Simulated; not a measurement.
# CH4ClIn: a barrier at many levels of theory

How high is the barrier of this step (Cl2–H3 formed, In1–Cl2 broken, In1–H3 broken), and how far do cheaper methods land from CCSD(T)?

Computed with an electronic-structure code, Gaussian basis. Level: single points in def2-TZVPP on PBE0-D4/def2-TZVP structures.

Levels: SPW92, PBE-D4, BLYP-D4, r2SCAN-D4, B97M-V, PBE0-D4, B3LYP-D4, r2SCAN0-D4, BHLYP-D4, CAM-B3LYP-D4, wB97X-V, wB97M-V, B2PLYP, PBE-QIDH, RPA on PBE, Hartree-Fock, MP2, CCSD, CCSD(T). The reference is CCSD(T) at the basis limit, from triple and quadruple zeta. Zero-point energies come from PBE0-D4 vibrations.

Cores are frozen in the correlated methods. Filled d shells of the heavier atoms are correlated. Core potentials replace the inner electrons past krypton, and spin-orbit coupling is left out. B3LYP uses VWN-RPA correlation. B2PLYP carries no dispersion term here.

42 further runs of the same task are left out: 42 set aside as unsound or not needed.

### 1 The three structures

Charge 0, multiplicity 1. The folders r, ts and p hold the start, the saddle and the end; their coordinates stand in the first inputs.

| pair | r (Å) | ts (Å) | p (Å) |
| --- | --- | --- | --- |
| Cl2–H3 | 3.380 | 1.732 | 1.309 |
| In1–Cl2 | 2.357 | 2.756 | 3.913 |
| In1–H3 | 1.708 | 1.785 | 2.604 |

### 2 SPW92/def2-TZVPP

r/in.yaml reads:

```yaml
crystal:
  periodic: [false, false, false]
  atoms:
    - {symbol: In, position_ang: [-0.509564, -0.864431, -0.417677]}
    - {symbol: Cl, position_ang: [1.094902, -2.573236, -0.170462]}
    - {symbol: H, position_ang: [-1.940779, -1.450698, -1.142966]}
    - {symbol: C, position_ang: [0.230179, 0.989043, 0.330591]}
    - {symbol: H, position_ang: [0.431114, 0.878972, 1.397316]}
    - {symbol: H, position_ang: [1.171099, 1.217590, -0.171538]}
    - {symbol: H, position_ang: [-0.476852, 1.802760, 0.174837]}
basis:
  gaussian: {orbitals: def2-TZVPP}
hamiltonian: {xc: lda}
```

ts/in.yaml reads:

```yaml
crystal:
  periodic: [false, false, false]
  atoms:
    - {symbol: In, position_ang: [-0.910145, -0.442850, -0.495256]}
    - {symbol: Cl, position_ang: [0.447233, -2.841546, -0.476325]}
    - {symbol: H, position_ang: [-1.067474, -2.157992, -0.965291]}
    - {symbol: C, position_ang: [0.230384, 1.162110, 0.371361]}
    - {symbol: H, position_ang: [0.426797, 0.929899, 1.420116]}
    - {symbol: H, position_ang: [1.182777, 1.243824, -0.155849]}
    - {symbol: H, position_ang: [-0.309473, 2.106556, 0.301344]}
basis:
  gaussian: {orbitals: def2-TZVPP}
hamiltonian: {xc: lda}
```

p/in.yaml reads:

```yaml
crystal:
  periodic: [false, false, false]
  atoms:
    - {symbol: In, position_ang: [-0.074224, -0.474897, -0.144108]}
    - {symbol: Cl, position_ang: [-0.648260, -4.178542, -1.270189]}
    - {symbol: H, position_ang: [-0.456645, -2.939382, -0.893184]}
    - {symbol: C, position_ang: [0.251451, 1.620191, 0.492317]}
    - {symbol: H, position_ang: [0.380914, 1.684144, 1.577607]}
    - {symbol: H, position_ang: [1.146980, 2.038011, 0.021050]}
    - {symbol: H, position_ang: [-0.600118, 2.250475, 0.216608]}
basis:
  gaussian: {orbitals: def2-TZVPP}
hamiltonian: {xc: lda}
```

The same command starts each run, in its folder.

Launch:

```console
> dft run in.yaml --threads 2 --pin off --events-out ev --progress --plain --max-ram 4352MiB
```

Further steps of the session: PBE-D4/def2-TZVPP; BLYP-D4/def2-TZVPP; r2SCAN-D4/def2-TZVPP; B97M-V/def2-TZVPP; PBE0-D4/def2-TZVPP; B3LYP-D4/def2-TZVPP; r2SCAN0-D4/def2-TZVPP; BHLYP-D4/def2-TZVPP; CAM-B3LYP-D4/def2-TZVPP; wB97X-V/def2-TZVPP; wB97M-V/def2-TZVPP; B2PLYP/def2-TZVPP; PBE-QIDH/def2-TZVPP; RPA on PBE/def2-TZVPP; CCSD(T)/def2-TZVPP; MP2/def2-QZVPP; SPW92/def2-SVP; PBE-D4/def2-SVP; PBE0-D4/def2-SVP; wB97M-V/def2-SVP; CCSD(T)/def2-SVP; Vibrations of the start structure; Vibrations of the end structure.

Before running it: what results should come out? Wanted: barrier, CCSD(T)/CBS; reverse barrier, CCSD(T)/CBS; step energy, CCSD(T)/CBS; barrier with zero-point energy; step energy with zero-point energy; imaginary mode at the saddle; largest T1 diagnostic.

The runs gave:

| quantity | value |
| --- | --- |
| barrier, CCSD(T)/CBS | 184.2 kJ/mol |
| reverse barrier, CCSD(T)/CBS | 71.8 kJ/mol |
| step energy, CCSD(T)/CBS | +112.4 kJ/mol |
| barrier with zero-point energy | 177.7 kJ/mol |
| step energy with zero-point energy | +110.0 kJ/mol |
| imaginary mode at the saddle | 934i cm⁻¹ |
| largest T1 diagnostic | 0.016 |

**Reading.** r2SCAN0-D4 is the best functional here (-0.7 kJ/mol from CCSD(T)/CBS); SPW92 is the worst (-49.3 kJ/mol). Mean unsigned error by rung: LDA 49.3, GGA 44.9, meta-GGA 13.7, hybrid 12.4, range-separated hybrid 12.2, double hybrid 9.8 kJ/mol. PBE-D4 gives a barrier 43.6 kJ/mol too low, outside chemical accuracy (1 kcal/mol, 4.2 kJ/mol). Every functional without exact exchange puts the barrier too low, the usual mark of self-interaction error, which favours the spread-out density of a saddle. The barrier rises with the share of exact exchange, from BLYP-D4 through B3LYP-D4 to BHLYP-D4 (-46.1, -20.5, +15.9 kJ/mol). Hartree-Fock, with no correlation, is off by +70.3 kJ/mol. Zero-point motion lowers the barrier by 6.5 kJ/mol. The restricted Hartree–Fock reference is unstable towards an unrestricted one at one or more of these structures.

Timing: 113 of the runs behind this (inputs of 2 to 7 atoms) needed 0.15 to 66 s of wall time each (median 1.7 s), on 2 threads of Intel Xeon 6975P-C. Among them: PBE-D4/def2-SVP (3 runs, 7 atoms), 0.5 to 0.6 s each; BLYP-D4/def2-TZVPP (5 runs, 2 to 7 atoms), 0.2 to 1.5 s each; CAM-B3LYP-D4/def2-TZVPP (5 runs, 2 to 7 atoms), 0.2 to 2.3 s each; r2SCAN0-D4/def2-TZVPP (5 runs, 2 to 7 atoms), 0.35 to 2.8 s each; B97M-V/def2-TZVPP (5 runs, 2 to 7 atoms), 0.5 to 4.7 s each; PBE0-D4/def2-TZVP vibrational analysis (5 runs, 2 to 7 atoms), 1.2 to 66 s each. The times give a sense of scale, and aren't a controlled comparison. The hosts were shared with other jobs. The program was a development build.
